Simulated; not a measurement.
# Ga64CN62O defect cell: magnetic states, part 3 of 4


DFT PBE, scalar-relativistic, plane waves, PAW. The steps go on from the part before.

## (5) Single point: no spin, charge +0

It takes the final geometry of step 4.

The input, input.yaml:

```yaml
crystal:
  lattice:
    - [12.76, 0.0, 0.0]
    - [-6.38, 11.0504841524, 0.0]
    - [0.0, 0.0, 10.378]
  atoms:
    - { symbol: Ga, position: [0.0834711074, 0.1674013548, -0.0004579643] }
    - { symbol: Ga, position: [0.082722618, 0.1661086426, 0.4985844303] }
    - { symbol: Ga, position: [0.0832468041, 0.4161629133, -0.0006246111] }
    - { symbol: Ga, position: [0.0823450895, 0.4165627309, 0.5000731684] }
    - { symbol: Ga, position: [0.0829459853, 0.6661675928, -0.0001419896] }
    - { symbol: Ga, position: [0.0828534038, 0.6659304137, 0.5005358551] }
    - { symbol: Ga, position: [0.0833687702, 0.9166393541, -0.0002977996] }
    - { symbol: Ga, position: [0.0829310787, 0.9151714859, 0.5009549581] }
    - { symbol: Ga, position: [0.3326331471, 0.1660130631, -0.0080795432] }
    - { symbol: Ga, position: [0.3336682496, 0.1663257757, 0.5014612523] }
    - { symbol: Ga, position: [0.3321031464, 0.4165056762, -0.0010185775] }
    - { symbol: Ga, position: [0.3334476851, 0.4167815131, 0.5002810801] }
    - { symbol: Ga, position: [0.3330880655, 0.6662658137, -0.0003927734] }
    - { symbol: Ga, position: [0.333080447, 0.6662732616, 0.5003524716] }
    - { symbol: Ga, position: [0.332814473, 0.9155213973, -0.0002862502] }
    - { symbol: Ga, position: [0.3328740313, 0.9157032991, 0.5009138872] }
    - { symbol: Ga, position: [0.5843131797, 0.1670446629, -0.0002326073] }
    - { symbol: Ga, position: [0.5838612511, 0.1669058407, 0.5009303716] }
    - { symbol: Ga, position: [0.5841824705, 0.4171052023, -0.000323566] }
    - { symbol: Ga, position: [0.5839121527, 0.4168502434, 0.5005914594] }
    - { symbol: Ga, position: [0.5837079809, 0.6668702222, -0.0002074318] }
    - { symbol: Ga, position: [0.5835052679, 0.666681687, 0.5002626708] }
    - { symbol: Ga, position: [0.5835256985, 0.9165868222, 3.87491e-05] }
    - { symbol: Ga, position: [0.5833195651, 0.916475551, 0.5004075148] }
    - { symbol: Ga, position: [0.8336488226, 0.1662370685, -0.0001839293] }
    - { symbol: Ga, position: [0.832796748, 0.1667298485, 0.5003183704] }
    - { symbol: Ga, position: [0.8336098704, 0.4167445184, 4.174e-06] }
    - { symbol: Ga, position: [0.8334427285, 0.4167739586, 0.5002665697] }
    - { symbol: Ga, position: [0.8336021185, 0.6669774322, -0.0001377781] }
    - { symbol: Ga, position: [0.8334304388, 0.6667709704, 0.5002014996] }
    - { symbol: Ga, position: [0.8341207806, 0.9177829329, -0.0003083133] }
    - { symbol: Ga, position: [0.8330352676, 0.9163221135, 0.5001374009] }
    - { symbol: Ga, position: [0.1595919444, 0.0802613255, 0.2538036935] }
    - { symbol: Ga, position: [0.1663436277, 0.0829479949, 0.7481909853] }
    - { symbol: Ga, position: [0.1655602116, 0.3342095837, 0.2515267268] }
    - { symbol: Ga, position: [0.1665280795, 0.3336448809, 0.7478412121] }
    - { symbol: Ga, position: [0.1667096458, 0.5839364023, 0.2505001571] }
    - { symbol: Ga, position: [0.1665291049, 0.5832140177, 0.749934057] }
    - { symbol: Ga, position: [0.1666334592, 0.8323162916, 0.2512398254] }
    - { symbol: Ga, position: [0.166481519, 0.8329764382, 0.750314372] }
    - { symbol: Ga, position: [0.4204243912, 0.0798646268, 0.2525467794] }
    - { symbol: Ga, position: [0.417004493, 0.0830080939, 0.7501447246] }
    - { symbol: Ga, position: [0.4196480496, 0.3395683134, 0.2518611448] }
    - { symbol: Ga, position: [0.4170199317, 0.3338004337, 0.7499888824] }
    - { symbol: Ga, position: [0.4169615355, 0.5847365308, 0.2503899132] }
    - { symbol: Ga, position: [0.416870595, 0.5836415822, 0.7498610796] }
    - { symbol: Ga, position: [0.4167975615, 0.8328381639, 0.2505043933] }
    - { symbol: Ga, position: [0.4168507834, 0.8331486455, 0.7500601709] }
    - { symbol: Ga, position: [0.6665228703, 0.0833464443, 0.2504723284] }
    - { symbol: Ga, position: [0.6668296794, 0.0832614459, 0.7501910871] }
    - { symbol: Ga, position: [0.6674108039, 0.3338586652, 0.2508948211] }
    - { symbol: Ga, position: [0.666925434, 0.3335051827, 0.750051474] }
    - { symbol: Ga, position: [0.6674323002, 0.5842526851, 0.2503717967] }
    - { symbol: Ga, position: [0.6669308258, 0.5837389364, 0.7499814587] }
    - { symbol: Ga, position: [0.6666480387, 0.8341188383, 0.2504263242] }
    - { symbol: Ga, position: [0.6668534509, 0.8335798073, 0.750122591] }
    - { symbol: Ga, position: [0.9173616377, 0.0860877995, 0.2509401493] }
    - { symbol: Ga, position: [0.9163147821, 0.0835095311, 0.7483021757] }
    - { symbol: Ga, position: [0.9162907081, 0.3334229944, 0.2496565388] }
    - { symbol: Ga, position: [0.9164252027, 0.3333650041, 0.7501841634] }
    - { symbol: Ga, position: [0.9166947898, 0.5835363068, 0.2503612982] }
    - { symbol: Ga, position: [0.9165737306, 0.583371157, 0.7500798423] }
    - { symbol: Ga, position: [0.9167179931, 0.8338660715, 0.250021897] }
    - { symbol: Ga, position: [0.9164552072, 0.8333167623, 0.7503459944] }
    - { symbol: C, position: [0.0842472849, 0.1664272902, 0.1865363442] }
    - { symbol: "N", position: [0.0834382159, 0.1664855311, 0.6867823328] }
    - { symbol: "N", position: [0.083311642, 0.4177569488, 0.1879902232] }
    - { symbol: "N", position: [0.0828042949, 0.4167722781, 0.6877713184] }
    - { symbol: "N", position: [0.0832056883, 0.6665298276, 0.1882646247] }
    - { symbol: "N", position: [0.0832610276, 0.6665218275, 0.6885707852] }
    - { symbol: "N", position: [0.0847901915, 0.9159688618, 0.1885474664] }
    - { symbol: "N", position: [0.0830586341, 0.9160271795, 0.688649903] }
    - { symbol: O, position: [0.3370187926, 0.1669949958, 0.1878546308] }
    - { symbol: "N", position: [0.3341002562, 0.166988296, 0.689191864] }
    - { symbol: "N", position: [0.3332274061, 0.4167402804, 0.187852271] }
    - { symbol: "N", position: [0.334039005, 0.4168295145, 0.6879459327] }
    - { symbol: "N", position: [0.3330682769, 0.6665414792, 0.1881675498] }
    - { symbol: "N", position: [0.3332471514, 0.6664758254, 0.6884280814] }
    - { symbol: "N", position: [0.3330172073, 0.916780417, 0.1883942863] }
    - { symbol: "N", position: [0.333387159, 0.9166573783, 0.6889295265] }
    - { symbol: "N", position: [0.582900144, 0.1674103999, 0.1882807537] }
    - { symbol: "N", position: [0.5831930469, 0.1666022396, 0.6889184753] }
    - { symbol: "N", position: [0.5830205984, 0.4162565191, 0.1883304089] }
    - { symbol: "N", position: [0.5832532876, 0.4167676375, 0.6887164145] }
    - { symbol: "N", position: [0.5834285176, 0.6668087372, 0.1882989411] }
    - { symbol: "N", position: [0.5833837433, 0.6667738998, 0.688385327] }
    - { symbol: "N", position: [0.582897991, 0.9166719354, 0.1885055091] }
    - { symbol: "N", position: [0.5833193678, 0.9166043133, 0.6885361252] }
    - { symbol: "N", position: [0.8313079182, 0.1666808973, 0.18826375] }
    - { symbol: "N", position: [0.8329365137, 0.1670564143, 0.6881845251] }
    - { symbol: "N", position: [0.8331437214, 0.4171094331, 0.1883966702] }
    - { symbol: "N", position: [0.8332357308, 0.4167942978, 0.6884561911] }
    - { symbol: "N", position: [0.8336136776, 0.6672073789, 0.1884293248] }
    - { symbol: "N", position: [0.8333488253, 0.6667915308, 0.6884650902] }
    - { symbol: "N", position: [0.8330255551, 0.9168480381, 0.1882734747] }
    - { symbol: "N", position: [0.8331335823, 0.9161988723, 0.6881226461] }
    - { symbol: "N", position: [0.1681799015, 0.082290529, 0.4402045075] }
    - { symbol: "N", position: [0.1671859883, 0.0827419514, 0.9365896281] }
    - { symbol: "N", position: [0.1671171165, 0.3344484349, 0.4392841284] }
    - { symbol: "N", position: [0.1671883336, 0.3345211397, 0.9348462819] }
    - { symbol: "N", position: [0.1666733314, 0.5832816379, 0.4382450663] }
    - { symbol: "N", position: [0.1666051546, 0.5831842954, 0.9382782119] }
    - { symbol: "N", position: [0.1667347844, 0.8326214909, 0.4388552862] }
    - { symbol: "N", position: [0.1665687735, 0.8330393771, 0.9387075354] }
    - { symbol: "N", position: [0.4164039265, 0.0832293955, 0.4381559913] }
    - { symbol: "N", position: [0.4167192771, 0.0830566358, 0.9401108083] }
    - { symbol: "N", position: [0.4162423572, 0.3322687467, 0.4374889954] }
    - { symbol: "N", position: [0.4164511708, 0.3331221802, 0.9402240787] }
    - { symbol: "N", position: [0.4167007723, 0.5832009984, 0.4381036946] }
    - { symbol: "N", position: [0.4168466285, 0.58325203, 0.9383989202] }
    - { symbol: "N", position: [0.4164819116, 0.833059826, 0.4385045824] }
    - { symbol: "N", position: [0.4166738521, 0.8330610292, 0.9385873048] }
    - { symbol: "N", position: [0.6659362151, 0.0830555384, 0.4384793183] }
    - { symbol: "N", position: [0.6665091259, 0.0831086146, 0.9385555363] }
    - { symbol: "N", position: [0.6664693113, 0.3331874522, 0.4387973193] }
    - { symbol: "N", position: [0.6666660485, 0.3333289164, 0.9385481896] }
    - { symbol: "N", position: [0.6664967792, 0.5831151685, 0.4383893835] }
    - { symbol: "N", position: [0.6666942165, 0.5833627205, 0.9385550645] }
    - { symbol: "N", position: [0.666279109, 0.8330563624, 0.4382255639] }
    - { symbol: "N", position: [0.6669159753, 0.8334389435, 0.938611127] }
    - { symbol: "N", position: [0.9150589823, 0.0827953778, 0.4397852091] }
    - { symbol: "N", position: [0.9160997834, 0.0831433045, 0.9355296775] }
    - { symbol: "N", position: [0.9162715053, 0.3332770106, 0.4378114919] }
    - { symbol: "N", position: [0.9166412856, 0.3331782951, 0.9386448143] }
    - { symbol: "N", position: [0.9165443706, 0.5833288307, 0.4384510144] }
    - { symbol: "N", position: [0.9165782106, 0.5833528328, 0.9385088623] }
    - { symbol: "N", position: [0.9168329325, 0.8334688846, 0.438068553] }
    - { symbol: "N", position: [0.9169175833, 0.8336972545, 0.93887828] }
scf:
  occupations: { method: fixed }
output:
  forces: true
  stress: false
  eigenvalues: true
hamiltonian:
  xc: pbe
kpoints:
  mp_grid: { grid: [1, 1, 1] }
basis:
  ecutwfc: 450
```

Started as:

```sh
> dft run input.yaml --threads 8 --pin off --max-ram 24576MiB --backend cpu --events-out ev --progress --plain --runs-dir out
```

Standard output (excerpt; [...] marks lines left out):

```text
Warning: RAYON_NUM_THREADS=8 ignored (pool sized by the plan → 8); use --threads N
[...]
Pseudopotentials: kind: paw
Pseudopotential: Ga, paw, valence charge 13, recommended cutoff 420 eV (normal), Ga.paw
Pseudopotential: C, paw, valence charge 4, recommended cutoff 420 eV (normal), C.paw
Pseudopotential: N, paw, valence charge 5, recommended cutoff 420 eV (normal), N.paw
Pseudopotential: O, paw, valence charge 6, recommended cutoff 420 eV (normal), O.paw
[...]
--- Forces (eV/Å), atoms counted from 1 ---
  atom   1  Ga    -0.07156477    -0.01032195     0.49908263
  atom   2  Ga    -0.03869653     0.15620575    -0.22322377
  atom   3  Ga     0.14762204    -0.05328769     0.17340047
  atom   4  Ga     0.21283374    -0.04405492    -0.08174388
  atom   5  Ga     0.08309108     0.00527021     0.06606263
  atom   6  Ga     0.08201598     0.00605926    -0.05136317
  atom   7  Ga    -0.03230858     0.10596074     0.15948432
  atom   8  Ga    -0.01483536     0.09616173    -0.06362661
[...]
--- Band table (eV) ---
[...]
```

Run time: 13 s. Hardware: 8 threads of Intel Xeon 6975P-C (Granite Rapids), shared host; peak memory 3.1 GiB.

## (6) Single point: total moment held at 1 μB, charge +1

It takes the final geometry of step 3.

The input, input.yaml:

```yaml
crystal:
  lattice:
    - [12.76, 0.0, 0.0]
    - [-6.38, 11.0504841524, 0.0]
    - [0.0, 0.0, 10.378]
  atoms:
    - { symbol: Ga, position: [0.0828980312, 0.1671234136, 0.0015404126] }
    - { symbol: Ga, position: [0.0829830576, 0.1670473099, 0.4977579066] }
    - { symbol: Ga, position: [0.083797392, 0.4162899972, 0.0002021412] }
    - { symbol: Ga, position: [0.0832527555, 0.4169397031, 0.4999661473] }
    - { symbol: Ga, position: [0.083241316, 0.666308541, 0.0001624201] }
    - { symbol: Ga, position: [0.0831786341, 0.6661931392, 0.5004974984] }
    - { symbol: Ga, position: [0.0833623805, 0.9167425633, 5.65317e-05] }
    - { symbol: Ga, position: [0.0828511398, 0.9155048024, 0.5006616581] }
    - { symbol: Ga, position: [0.3322048654, 0.1661477494, -0.0078908658] }
    - { symbol: Ga, position: [0.3331425185, 0.1664403302, 0.5009549472] }
    - { symbol: Ga, position: [0.3316906729, 0.4167240847, -0.0001395192] }
    - { symbol: Ga, position: [0.3329804586, 0.4171951625, 0.5003385425] }
    - { symbol: Ga, position: [0.3331673081, 0.6665649317, -0.0001819603] }
    - { symbol: Ga, position: [0.3331708016, 0.6665730654, 0.5001957545] }
    - { symbol: Ga, position: [0.3327906686, 0.9157901945, -0.0003097577] }
    - { symbol: Ga, position: [0.3328756851, 0.916024769, 0.500723795] }
    - { symbol: Ga, position: [0.584317332, 0.167071928, -0.0002150586] }
    - { symbol: Ga, position: [0.5839430655, 0.1669409614, 0.5007308122] }
    - { symbol: Ga, position: [0.5839671529, 0.4170139797, -0.0001008624] }
    - { symbol: Ga, position: [0.5836136347, 0.4167378364, 0.5003877706] }
    - { symbol: Ga, position: [0.5833749005, 0.6669264425, 0.0001804291] }
    - { symbol: Ga, position: [0.5833691152, 0.6668949357, 0.5002622425] }
    - { symbol: Ga, position: [0.5835542982, 0.916705124, 1.95584e-05] }
    - { symbol: Ga, position: [0.5835012782, 0.9166848373, 0.5001572601] }
    - { symbol: Ga, position: [0.8340197833, 0.1662054051, -1.74739e-05] }
    - { symbol: Ga, position: [0.8333144101, 0.1666634557, 0.4997480492] }
    - { symbol: Ga, position: [0.8338597615, 0.4166347211, 0.0002039988] }
    - { symbol: Ga, position: [0.8338280492, 0.4166267497, 0.5000537817] }
    - { symbol: Ga, position: [0.833508676, 0.6668609367, 3.89428e-05] }
    - { symbol: Ga, position: [0.8334037756, 0.6667415743, 0.4999853769] }
    - { symbol: Ga, position: [0.833755903, 0.9177757913, 0.0002635735] }
    - { symbol: Ga, position: [0.8330971733, 0.916616665, 0.4998029022] }
    - { symbol: Ga, position: [0.1571081115, 0.0796032444, 0.2527633637] }
    - { symbol: Ga, position: [0.1659186997, 0.0829571045, 0.7482838063] }
    - { symbol: Ga, position: [0.1653233346, 0.3319045245, 0.2502144007] }
    - { symbol: Ga, position: [0.166438858, 0.3333761618, 0.7483874713] }
    - { symbol: Ga, position: [0.1665268476, 0.583456161, 0.2501464753] }
    - { symbol: Ga, position: [0.1665079341, 0.5830675875, 0.7503074361] }
    - { symbol: Ga, position: [0.1661456798, 0.8320389223, 0.2509650196] }
    - { symbol: Ga, position: [0.1663125133, 0.8329946378, 0.7503856096] }
    - { symbol: Ga, position: [0.4202447178, 0.0801595641, 0.2522922848] }
    - { symbol: Ga, position: [0.4168595764, 0.0831891661, 0.7501222202] }
    - { symbol: Ga, position: [0.419055206, 0.3399771599, 0.2514678642] }
    - { symbol: Ga, position: [0.4167513711, 0.3338391174, 0.7501611632] }
    - { symbol: Ga, position: [0.4171310614, 0.5845383774, 0.2500924343] }
    - { symbol: Ga, position: [0.4167876426, 0.583527623, 0.7502198723] }
    - { symbol: Ga, position: [0.4168616448, 0.8330141066, 0.2502819923] }
    - { symbol: Ga, position: [0.4168605091, 0.8332072172, 0.7501122661] }
    - { symbol: Ga, position: [0.6672224912, 0.0832985918, 0.2500631605] }
    - { symbol: Ga, position: [0.6670854588, 0.0833098029, 0.7501908213] }
    - { symbol: Ga, position: [0.6675977131, 0.3337404916, 0.2507370232] }
    - { symbol: Ga, position: [0.6669872967, 0.3335094597, 0.750063885] }
    - { symbol: Ga, position: [0.6670915436, 0.5840737374, 0.2500687487] }
    - { symbol: Ga, position: [0.6667749983, 0.5836311603, 0.7500646909] }
    - { symbol: Ga, position: [0.6666179668, 0.8333492405, 0.2499822093] }
    - { symbol: Ga, position: [0.6669038413, 0.8334487236, 0.7502138071] }
    - { symbol: Ga, position: [0.9187196635, 0.0844770592, 0.249295479] }
    - { symbol: Ga, position: [0.9164380834, 0.083197856, 0.7483887656] }
    - { symbol: Ga, position: [0.9174338057, 0.3329959801, 0.2492112935] }
    - { symbol: Ga, position: [0.9167542894, 0.3332444124, 0.7503364443] }
    - { symbol: Ga, position: [0.9168507408, 0.5831925075, 0.250119116] }
    - { symbol: Ga, position: [0.9166062767, 0.5832467194, 0.7501612024] }
    - { symbol: Ga, position: [0.9161616108, 0.8334997241, 0.2493006558] }
    - { symbol: Ga, position: [0.9162911398, 0.8332275422, 0.7504183584] }
    - { symbol: C, position: [0.0847115757, 0.1678448957, 0.1877940278] }
    - { symbol: "N", position: [0.0834170874, 0.1665592232, 0.686766558] }
    - { symbol: "N", position: [0.0839878228, 0.4189302173, 0.1883205005] }
    - { symbol: "N", position: [0.0829460869, 0.4170093603, 0.6880947455] }
    - { symbol: "N", position: [0.0833313185, 0.6666686338, 0.1884345428] }
    - { symbol: "N", position: [0.0832715747, 0.6665945174, 0.6887214589] }
    - { symbol: "N", position: [0.0845435034, 0.9150368173, 0.1885312227] }
    - { symbol: "N", position: [0.0828959955, 0.9159010612, 0.6885781243] }
    - { symbol: O, position: [0.3371863697, 0.1670873631, 0.18763946] }
    - { symbol: "N", position: [0.3339919054, 0.1670227242, 0.6889912255] }
    - { symbol: "N", position: [0.3347402456, 0.41857245, 0.1881321061] }
    - { symbol: "N", position: [0.3341847445, 0.4170189784, 0.6883639704] }
    - { symbol: "N", position: [0.3333790475, 0.6672209655, 0.1883090538] }
    - { symbol: "N", position: [0.3333236853, 0.6667124089, 0.6885205678] }
    - { symbol: "N", position: [0.3329582831, 0.9170677753, 0.1883581439] }
    - { symbol: "N", position: [0.3333766819, 0.9168265103, 0.6888998375] }
    - { symbol: "N", position: [0.5829544618, 0.1672449003, 0.1882813918] }
    - { symbol: "N", position: [0.583155539, 0.1665820528, 0.6888834173] }
    - { symbol: "N", position: [0.5829977582, 0.4157954123, 0.1884578096] }
    - { symbol: "N", position: [0.583173819, 0.4165840847, 0.6887098975] }
    - { symbol: "N", position: [0.5833589936, 0.666624517, 0.1884625504] }
    - { symbol: "N", position: [0.5833554227, 0.6666783678, 0.6885572025] }
    - { symbol: "N", position: [0.5828503513, 0.9166986293, 0.1884616346] }
    - { symbol: "N", position: [0.5833232923, 0.9166885656, 0.6884904691] }
    - { symbol: "N", position: [0.8315376324, 0.1663799845, 0.1881566298] }
    - { symbol: "N", position: [0.8329933978, 0.1670454312, 0.6879747053] }
    - { symbol: "N", position: [0.8332330348, 0.4166255371, 0.1885358663] }
    - { symbol: "N", position: [0.8332668874, 0.4166492804, 0.6884658577] }
    - { symbol: "N", position: [0.8332760802, 0.6662628006, 0.1884235491] }
    - { symbol: "N", position: [0.8332369141, 0.6665115949, 0.6884602251] }
    - { symbol: "N", position: [0.8314826886, 0.9152001842, 0.1883849732] }
    - { symbol: "N", position: [0.8329947346, 0.9159187572, 0.6880194835] }
    - { symbol: "N", position: [0.1678937791, 0.0821403134, 0.4400808006] }
    - { symbol: "N", position: [0.1670753598, 0.0825416191, 0.936338464] }
    - { symbol: "N", position: [0.1675887899, 0.3351168507, 0.4404446676] }
    - { symbol: "N", position: [0.1671491729, 0.3343729259, 0.9350278556] }
    - { symbol: "N", position: [0.1668375646, 0.5837734068, 0.4385411166] }
    - { symbol: "N", position: [0.1667287219, 0.5834948796, 0.9384254856] }
    - { symbol: "N", position: [0.166749381, 0.8328580122, 0.4390193689] }
    - { symbol: "N", position: [0.1666188189, 0.8330973897, 0.9385930326] }
    - { symbol: "N", position: [0.4165332497, 0.0835995117, 0.4381273287] }
    - { symbol: "N", position: [0.416785367, 0.0834122465, 0.9399952233] }
    - { symbol: "N", position: [0.4162273319, 0.3324971598, 0.4374930902] }
    - { symbol: "N", position: [0.4165183709, 0.3332617552, 0.9402030639] }
    - { symbol: "N", position: [0.416969972, 0.5836879838, 0.438455987] }
    - { symbol: "N", position: [0.4168533587, 0.5835212781, 0.9384520839] }
    - { symbol: "N", position: [0.4166169424, 0.83355244, 0.4385860954] }
    - { symbol: "N", position: [0.4167159392, 0.8335011101, 0.9385034334] }
    - { symbol: "N", position: [0.6660629489, 0.083279893, 0.4384079052] }
    - { symbol: "N", position: [0.666480922, 0.0833266323, 0.9384479638] }
    - { symbol: "N", position: [0.666605779, 0.3333033557, 0.4388543065] }
    - { symbol: "N", position: [0.6667470679, 0.3334446531, 0.9385171279] }
    - { symbol: "N", position: [0.6663939052, 0.5830411611, 0.4384424442] }
    - { symbol: "N", position: [0.6665594044, 0.5832301387, 0.9385513007] }
    - { symbol: "N", position: [0.6662179534, 0.8330555411, 0.4384071228] }
    - { symbol: "N", position: [0.6665418165, 0.8332541971, 0.9384195804] }
    - { symbol: "N", position: [0.9150929381, 0.0824916154, 0.4398636921] }
    - { symbol: "N", position: [0.9157427791, 0.0828060006, 0.9350750054] }
    - { symbol: "N", position: [0.9166133059, 0.3333516848, 0.4378898352] }
    - { symbol: "N", position: [0.9167320314, 0.3332767212, 0.9386055978] }
    - { symbol: "N", position: [0.9166084065, 0.5832757077, 0.4385419232] }
    - { symbol: "N", position: [0.9165764775, 0.5832757895, 0.9385234788] }
    - { symbol: "N", position: [0.9166252929, 0.8331613509, 0.4379206606] }
    - { symbol: "N", position: [0.9167132934, 0.8334278879, 0.9388074536] }
total_charge: 1
scf:
  occupations: { method: fixed }
output:
  forces: true
  stress: false
  eigenvalues: true
  charged_corrections: { epsilon: 10.0 }
hamiltonian:
  xc: pbe
kpoints:
  mp_grid: { grid: [1, 1, 1] }
basis:
  ecutwfc: 450
magnetization:
  spin_polarized: true
  initial_magnetization: 1
  spin_locking: { lock_magnetization: hard }
```

Started as:

```sh
> dft run input.yaml --threads 8 --pin off --max-ram 24576MiB --backend cpu --events-out ev --progress --plain --runs-dir out
```

Standard output (excerpt; [...] marks lines left out):

```text
Warning: RAYON_NUM_THREADS=8 ignored (pool sized by the plan → 8); use --threads N
[...]
Pseudopotentials: kind: paw
Pseudopotential: Ga, paw, valence charge 13, recommended cutoff 420 eV (normal), Ga.paw
Pseudopotential: C, paw, valence charge 4, recommended cutoff 420 eV (normal), C.paw
Pseudopotential: N, paw, valence charge 5, recommended cutoff 420 eV (normal), N.paw
Pseudopotential: O, paw, valence charge 6, recommended cutoff 420 eV (normal), O.paw
[...]
  atom   6  Ga    -0.06661802    -0.00548315     0.04327160
  atom   7  Ga     0.01537786    -0.06597556    -0.08294539
  atom   8  Ga     0.00165673    -0.05580461     0.04121737
[...]
--- Charged-cell corrections in eV (Makov–Payne, q = +1.000 e, ε = 10.000) ---
  F (periodic)     = -266801.942179  (uncorrected; the corrections below are reported, never added to it)
[...]
  F Makov-Payne    = -266801.761805  (F + E_corr1; no measured alignment; for a localised charge, not one spread in a band: unchecked)
--- Band table (eV) ---
[...]
```

Run time: 40 s. Hardware: 8 threads of Intel Xeon 6975P-C (Granite Rapids), shared host; peak memory 5.5 GiB.

(Continued in part 4 of 4.)
